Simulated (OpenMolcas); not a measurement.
# C2H3ClNSi (SMILES C[Si](Cl)C#N): a chain of runs

We compute a single-point energy (ROHF/ANO-RCC-MB), then the energy (CASSCF(3,3)/ANO-RCC-VDZP), then the energy along one coordinate (CASPT2(3,3)/ANO-RCC-VDZP), then the energy along one coordinate (SC-NEVPT2(3,3)/ANO-RCC-VDZP), then the energy along one coordinate (MC-PDFT[tPBE](3,3)/ANO-RCC-VDZP) of C2H3ClNSi. 

The results are computed with OpenMolcas 26.06.

### Step 1. The molecule

C2H3ClNSi: 8 atoms, total charge 0, spin state doublet. SMILES: `C[Si](Cl)C#N`. Geometry: relaxed at PBE0-D4/def2-TZVP.

Bond lengths: C1–Si2 1.857 Å, Si2–Cl3 2.045 Å, Si2–C4 1.842 Å, C4–N5 1.154 Å, C1–H6 1.093 Å, C1–H7 1.091 Å, C1–H8 1.092 Å. Angles: C1–Si2–Cl3 112.0°, C1–Si2–C4 109.8°, Cl3–Si2–C4 107.5°, Si2–C4–N5 174.6°, Si2–C1–H6 109.8°, Si2–C1–H7 110.5°, Si2–C1–H8 109.7°, H6–C1–H7 109.0°, H6–C1–H8 108.9°, H7–C1–H8 109.0°.

### Step 2. A single-point energy at ROHF/ANO-RCC-MB (DKH2) (run 1)

geom.xyz

```xyz
8

C     -0.710900    -0.544800     0.782600
Si     0.598800     0.648200     0.225400
Cl     2.483200    -0.092800     0.512800
C      0.405700     0.989300    -1.574400
N      0.241700     1.298400    -2.674300
H     -0.600600    -1.491500     0.246800
H     -0.626000    -0.731800     1.854000
H     -1.699700    -0.132000     0.571400
```

step1.inp

```
&GATEWAY
  COORD = geom.xyz
  BASIS = ANO-RCC-MB
  GROUP = NoSym

&SEWARD

&SCF
  UHF
  SPIN = 2
  PRORBITALS = 0

&RASSCF
  FILEORB = $Project.UnaOrb
  SPIN = 2
  NACTEL = 1 0 0
  INACTIVE = 26
  RAS2 = 1
  OUTORBITALS = Canonical
  ORBLISTING = Nothing
```

Command:

```
$ export MOLCAS_MEM=1860
$ pymolcas step1.inp > step1.log
```

Log:

```text
--- Start Module: gateway ---
[...]
--- Stop Module: gateway /rc=_RC_ALL_IS_WELL_ ---
[...]
      Basis functions           36
[...]
--- Start Module: scf ---
[...]
       Convergence after  23 Iterations
[...]
::    Total SCF energy                               -882.2172925047
[...]
      Total spin, S                                     0.5348870478
[...]
--- Stop Module: scf /rc=_RC_ALL_IS_WELL_ ---
[...]
--- Start Module: rasscf ---
[...]
      Number of active orbitals                  1
[...]
      Spin quantum number                      0.5
[...]
      Active orbitals                            1
[...]
      Number of CSFs                             1
[...]
      Number of root(s) required                 1
[...]
      Convergence after 11 iterations
[...]
      printout of CI-coefficients larger than  0.05 for root  1
      energy=    -882.215569
      conf/sym  1     Coeff  Weight
             1  u   1.00000 1.00000
      Natural orbitals and occupation numbers for root  1
      sym 1:   1.000000
      ************************************************************************************************************************
      *                                                    Final results                                                     *
[...]
::    RASSCF root number  1 Total energy:   -882.21556868
[...]
      Total electronic charge=   53.000000
      Total            charge=   -0.000000
[...]
      Dipole Moment (debye):
      Origin of the operator (angstrom)=    0.9653    0.3465   -0.1925
                   X= -2.1857E+00               Y= -1.4157E-01               Z=  2.9885E+00           Total=  3.7052E+00
      Quadrupole Moment (debye*angstrom):
[...]
--- Stop Module: rasscf /rc=_RC_ALL_IS_WELL_ ---
[...]
```

Run time: 9.9 s. Hardware: 1 thread of Intel Xeon Platinum 8259CL at 2.50GHz (Skylake/Cascade Lake), shared host; peak memory 0.38 GiB.

### Step 3. The energy at CASSCF(3,3)/ANO-RCC-VDZP (DKH2, RICD fitting) (run 2)

geom.xyz is that of step 2.

step2.input

```
>>> EXPORT MOLCAS_PRINT=2
&GATEWAY
COORD=geom.xyz
BASIS=ANO-RCC-MB
GROUP=NoSym
&SEWARD
&RASSCF
FILEORB=$CurrDir/step1.RasOrb
ALTER=2
1 19 26
1 28 34
SPIN=2
NACTEL=3 0 0
INACTIVE=25
RAS2=3
ORBLISTING=Nothing
>>> COPY $Project.RunFile RUNFIL1
>>> COPY $Project.RasOrb INPORB
&GATEWAY
COORD=geom.xyz
BASIS=ANO-RCC-VDZP
GROUP=NoSym
RICD
&SEWARD
>>> COPY $Project.RunFile RUNFIL2
&EXPBAS
&RASSCF
FILEORB=$Project.ExpOrb
SPIN=2
NACTEL=3 0 0
INACTIVE=25
RAS2=3
ORBLISTING=Nothing
```

Command:

```
$ export MOLCAS_MEM=1860
$ pymolcas step2.input > step2.log
```

Log:

```text
--- Start Module: gateway ---
[...]
--- Stop Module: gateway /rc=_RC_ALL_IS_WELL_ ---
[...]
      Basis functions           36
[...]
      Number of active orbitals                  3
[...]
      Spin quantum number                      0.5
[...]
      Active orbitals                            3
[...]
      Number of CSFs                             8
[...]
      Number of root(s) required                 1
[...]
      Convergence after 13 iterations
[...]
      printout of CI-coefficients larger than  0.05 for root  1
      energy=    -882.229722
      conf/sym  111     Coeff  Weight
             1  2u0   0.99554 0.99110
             8  0u2   0.09222 0.00850
      Natural orbitals and occupation numbers for root  1
      sym 1:   1.982531   0.999784   0.017685
      ************************************************************************************************************************
      *                                                    Final results                                                     *
[...]
::    RASSCF root number  1 Total energy:   -882.22972196
[...]
      Basis functions           93
[...]
--- Start Module: expbas ---
[...]
--- Stop Module: expbas /rc=_RC_ALL_IS_WELL_ ---
--- Start Module: rasscf ---
[...]
      Convergence after 14 iterations
[...]
      Natural orbitals and occupation numbers for root  1
      sym 1:   1.983330   0.999902   0.016768
      ************************************************************************************************************************
      *                                                    Final results                                                     *
[...]
::    RASSCF root number  1 Total energy:   -882.55305590
[...]
      Total electronic charge=   53.000000
      Total            charge=   -0.000000
[...]
      Dipole Moment (debye):
      Origin of the operator (angstrom)=    0.9653    0.3465   -0.1925
                   X= -1.4522E+00               Y= -1.0514E+00               Z=  3.4614E+00           Total=  3.8982E+00
      Quadrupole Moment (debye*angstrom):
[...]
--- Stop Module: rasscf /rc=_RC_ALL_IS_WELL_ ---
[...]
```

It took 19 s on 1 thread of Intel Xeon Platinum 8259CL at 2.50GHz (Skylake/Cascade Lake), shared host; peak memory 0.38 GiB.

### Step 4. The energy along one coordinate at CASPT2(3,3)/ANO-RCC-VDZP (DKH2, RICD fitting, ipea shift 0.25 Eh, pt2 variant SS) (run 3)

step3.input

```
>>> EXPORT MOLCAS_PRINT=2
>>> COPY $CurrDir/step2.RasOrb $Project.RasOrb
>>> ForEach K in (1, 2, 3, 4, 5, 6, 7, 8, 9)

&GATEWAY
  COORD = $CurrDir/point$K.xyz
  BASIS = ANO-RCC-VDZP
  GROUP = NoSym
  RICD

&SEWARD

&RASSCF
  FILEORB = $Project.RasOrb
  SPIN = 2
  NACTEL = 3 0 0
  INACTIVE = 25
  RAS2 = 3
  ORBLISTING = Nothing

&CASPT2
  IMAGINARY = 0.2
  FROZEN = 13
>>> EndDo
```

Command:

```
$ export MOLCAS_MEM=1860
$ pymolcas step3.input > step3.log
```

Log:

```text
--- Start Module: gateway ---
[...]
--- Stop Module: gateway /rc=_RC_ALL_IS_WELL_ ---
[...]
      Basis functions           93
[...]
      Number of active orbitals                  3
[...]
      Spin quantum number                      0.5
[...]
      Active orbitals                            3
[...]
      Number of CSFs                             8
[...]
      Number of root(s) required                 1
[...]
      Convergence after 13 iterations
[...]
      printout of CI-coefficients larger than  0.05 for root  1
      energy=    -882.542072
      conf/sym  111     Coeff  Weight
             1  2u0   0.99708 0.99416
             8  0u2   0.07559 0.00571
      Natural orbitals and occupation numbers for root  1
      sym 1:   1.988422   0.999933   0.011646
      ************************************************************************************************************************
      *                                                    Final results                                                     *
[...]
::    RASSCF root number  1 Total energy:   -882.54207224
[...]
      E2 (Variational):          -0.6406859537
[...]
::    CASPT2 Root  1     Total energy:   -883.18275820
[...]
      Convergence after 11 iterations
[...]
      Natural orbitals and occupation numbers for root  1
      sym 1:   1.983348   0.999903   0.016750
      ************************************************************************************************************************
      *                                                    Final results                                                     *
[...]
      Convergence after 14 iterations
[...]
      Natural orbitals and occupation numbers for root  1
      sym 1:   1.851435   1.000163   0.148401
      ************************************************************************************************************************
      *                                                    Final results                                                     *
[...]
      Convergence after 12 iterations
[...]
      Natural orbitals and occupation numbers for root  1
      sym 1:   1.715753   1.000515   0.283732
      ************************************************************************************************************************
      *                                                    Final results                                                     *
[...]
      Convergence after 14 iterations
[...]
      Natural orbitals and occupation numbers for root  1
      sym 1:   1.713615   0.999644   0.286741
      ************************************************************************************************************************
      *                                                    Final results                                                     *
[...]
::    RASSCF root number  1 Total energy:   -882.42095130
[...]
::    CASPT2 Root  1     Total energy:   -883.05184448
[...]
--- Start Module: rasscf ---
[...]
      Convergence after 10 iterations
[...]
      Natural orbitals and occupation numbers for root  1
      sym 1:   1.720509   0.999843   0.279648
      ************************************************************************************************************************
      *                                                    Final results                                                     *
[...]
::    RASSCF root number  1 Total energy:   -882.42192519
[...]
      Total electronic charge=   53.000000
      Total            charge=   -0.000000
[...]
      E2 (Variational):          -0.6294220150
      Total energy:            -883.0513472083
[...]
      Reference weight:           0.79566
[...]
::    CASPT2 Root  1     Total energy:   -883.05134721
[...]
```

Run time: 2.1 min. Hardware: 1 thread of Intel Xeon Platinum 8259CL at 2.50GHz (Skylake/Cascade Lake), shared host; peak memory 0.086 GiB.

The scan, from its lowest point:

```
H6–C1 (Å)  energy (kJ/mol)
    0.984             27.0
    1.093              0.0
    1.203             13.4
    1.367             68.7
    1.585            160.8
    1.859            264.1
    2.187            342.7
    2.624            370.7
    3.280            372.0
```

### Step 5. The energy along one coordinate at SC-NEVPT2(3,3)/ANO-RCC-VDZP (DKH2, RICD fitting, pt2 variant SC-NEVPT2) (run 4)

step4.inp

```
* C2H3ClNSi NEVPT2
>>> COPY $CurrDir/step2.RasOrb $Project.RasOrb
>>> ForEach K in (1, 2, 3, 4, 5, 6, 7, 8, 9)
&GATEWAY
Coord = $CurrDir/point$K.xyz
Basis = ANO-RCC-VDZP
Group = NoSym
RICD
&SEWARD
&RASSCF
FileOrb = $Project.RasOrb
Spin = 2
Nactel = 3 0 0
Inactive = 25
Ras2 = 3
OrbListing = Nothing
&CASPT2
SC-NEVPT2
Frozen = 13
>>> EndDo
```

Command:

```
$ export MOLCAS_MEM=1860
$ pymolcas step4.inp > step4.log
```

Log:

```text
--- Start Module: gateway ---
[...]
--- Stop Module: gateway /rc=_RC_ALL_IS_WELL_ ---
[...]
      Basis functions           93
[...]
      Number of active orbitals                  3
[...]
      Spin quantum number                      0.5
[...]
      Active orbitals                            3
[...]
      Number of CSFs                             8
[...]
      Number of root(s) required                 1
[...]
      Convergence after 13 iterations
[...]
      printout of CI-coefficients larger than  0.05 for root  1
      energy=    -882.542072
      conf/sym  111     Coeff  Weight
             1  2u0   0.99708 0.99416
             8  0u2   0.07559 0.00571
      Natural orbitals and occupation numbers for root  1
      sym 1:   1.988422   0.999933   0.011646
      ************************************************************************************************************************
      *                                                    Final results                                                     *
[...]
::    RASSCF root number  1 Total energy:   -882.54207224
[...]
      E2 (Variational):          -0.6358510608
[...]
::    SC-NEVPT2 Root  1     Total energy:   -883.17731576
[...]
      Convergence after 11 iterations
[...]
      Natural orbitals and occupation numbers for root  1
      sym 1:   1.983348   0.999903   0.016750
      ************************************************************************************************************************
      *                                                    Final results                                                     *
[...]
      Convergence after 14 iterations
[...]
      Natural orbitals and occupation numbers for root  1
      sym 1:   1.851435   1.000163   0.148401
      ************************************************************************************************************************
      *                                                    Final results                                                     *
[...]
      Convergence after 12 iterations
[...]
      Natural orbitals and occupation numbers for root  1
      sym 1:   1.715753   1.000515   0.283732
      ************************************************************************************************************************
      *                                                    Final results                                                     *
[...]
      Convergence after 14 iterations
[...]
      Natural orbitals and occupation numbers for root  1
      sym 1:   1.713615   0.999644   0.286741
      ************************************************************************************************************************
      *                                                    Final results                                                     *
[...]
::    RASSCF root number  1 Total energy:   -882.42095130
[...]
::    SC-NEVPT2 Root  1     Total energy:   -883.04826104
[...]
      Convergence after 10 iterations
[...]
      Natural orbitals and occupation numbers for root  1
      sym 1:   1.720509   0.999843   0.279648
      ************************************************************************************************************************
      *                                                    Final results                                                     *
[...]
::    RASSCF root number  1 Total energy:   -882.42192519
[...]
      Total electronic charge=   53.000000
      Total            charge=   -0.000000
[...]
      E2 (Variational):          -0.6259181199
      Total energy:            -883.0478433132
[...]
      Reference weight:           0.79483
[...]
::    SC-NEVPT2 Root  1     Total energy:   -883.04784331
[...]
```

Run time: 2 min. Hardware: 1 thread of Intel Xeon Platinum 8259CL at 2.50GHz (Skylake/Cascade Lake), shared host; peak memory 0.086 GiB.

The scan, from its lowest point:

```
H6–C1 (Å)  energy (kJ/mol)
    0.984             28.5
    1.093              0.0
    1.203             12.1
    1.367             66.0
    1.585            157.3
    1.859            261.0
    2.187            339.9
    2.624            367.3
    3.280            368.4
```

### Step 6. An energy scan at MC-PDFT[tPBE](3,3)/ANO-RCC-VDZP (DKH2, RICD fitting) (run 5)

step5.inp

```
>>> EXPORT MOLCAS_PRINT=2
>>> COPY $CurrDir/step2.RasOrb $Project.RasOrb
>>> ForEach K in (1, 2, 3, 4, 5, 6, 7, 8, 9)

&GATEWAY
  Coord=$CurrDir/point$K.xyz
  Basis=ANO-RCC-VDZP
  Group=NoSym
  RICD

&SEWARD

&RASSCF
  FileOrb=$Project.RasOrb
  Spin=2
  Nactel=3 0 0
  Inactive=25
  Ras2=3
  OrbListing=Nothing

&MCPDFT
  KSDFT=T:PBE
>>> EndDo
```

Command:

```
$ export MOLCAS_MEM=1860
$ pymolcas step5.inp > step5.log
```

Log:

```text
[...]
      Basis functions           93
[...]
      Number of active orbitals                  3
[...]
      Spin quantum number                      0.5
[...]
      Active orbitals                            3
[...]
      Number of CSFs                             8
[...]
      Number of root(s) required                 1
[...]
      Convergence after 13 iterations
[...]
      printout of CI-coefficients larger than  0.05 for root  1
      energy=    -882.542072
      conf/sym  111     Coeff  Weight
             1  2u0   0.99708 0.99416
             8  0u2   0.07559 0.00571
      Natural orbitals and occupation numbers for root  1
      sym 1:   1.988422   0.999933   0.011646
      ************************************************************************************************************************
      *                                                    Final results                                                     *
[...]
::    RASSCF root number  1 Total energy:   -882.54207224
[...]
::    MCPDFT root number  1 Total energy:   -884.07966557
[...]
      Convergence after 11 iterations
[...]
      Natural orbitals and occupation numbers for root  1
      sym 1:   1.983348   0.999903   0.016750
      ************************************************************************************************************************
      *                                                    Final results                                                     *
[...]
      Convergence after 14 iterations
[...]
      Natural orbitals and occupation numbers for root  1
      sym 1:   1.851435   1.000163   0.148401
      ************************************************************************************************************************
      *                                                    Final results                                                     *
[...]
      Convergence after 12 iterations
[...]
      Natural orbitals and occupation numbers for root  1
      sym 1:   1.715753   1.000515   0.283732
      ************************************************************************************************************************
      *                                                    Final results                                                     *
[...]
      Convergence after 14 iterations
[...]
      Natural orbitals and occupation numbers for root  1
      sym 1:   1.713615   0.999644   0.286741
      ************************************************************************************************************************
      *                                                    Final results                                                     *
[...]
::    RASSCF root number  1 Total energy:   -882.42095130
[...]
::    MCPDFT root number  1 Total energy:   -883.94147322
[...]
      Convergence after 10 iterations
[...]
      Natural orbitals and occupation numbers for root  1
      sym 1:   1.720509   0.999843   0.279648
      ************************************************************************************************************************
      *                                                    Final results                                                     *
[...]
::    RASSCF root number  1 Total energy:   -882.42192519
[...]
      Total electronic charge=   53.000000
      Total            charge=   -0.000000
[...]
      Dipole Moment (debye):
      Origin of the operator (angstrom)=    0.7468    2.2215    0.8686
                   X= -9.7963E-01               Y= -4.4336E-02               Z=  3.5383E+00           Total=  3.6717E+00
      Quadrupole Moment (debye*angstrom):
[...]
::    MCPDFT root number  1 Total energy:   -883.94181496
[...]
```

Run time: 2.2 min. Hardware: 1 thread of Intel Xeon Platinum 8259CL at 2.50GHz (Skylake/Cascade Lake), shared host; peak memory 0.086 GiB.

The scan, from its lowest point:

```
H6–C1 (Å)  energy (kJ/mol)
    0.984             26.8
    1.093              0.0
    1.203             13.3
    1.367             68.7
    1.585            162.3
    1.859            270.9
    2.187            358.5
    2.624            389.6
    3.280            388.7
```

### Step 7. Results

| quantity | value |
| --- | --- |
| run 1, ROHF/ANO-RCC-MB: total energy | -882.21557 Eh |
| run 1, ROHF/ANO-RCC-MB: dipole moment | 3.71 D |
| run 2, CASSCF(3,3)/ANO-RCC-VDZP: total energy | -882.55306 Eh |
| run 2, CASSCF(3,3)/ANO-RCC-VDZP: dipole moment (CASSCF density) | 3.90 D |
| run 3, CASPT2(3,3)/ANO-RCC-VDZP: lowest energy of the scan | -883.19305 Eh |
| run 4, SC-NEVPT2(3,3)/ANO-RCC-VDZP: lowest energy of the scan | -883.18816 Eh |
| run 5, MC-PDFT[tPBE](3,3)/ANO-RCC-VDZP: lowest energy of the scan | -884.08985 Eh |
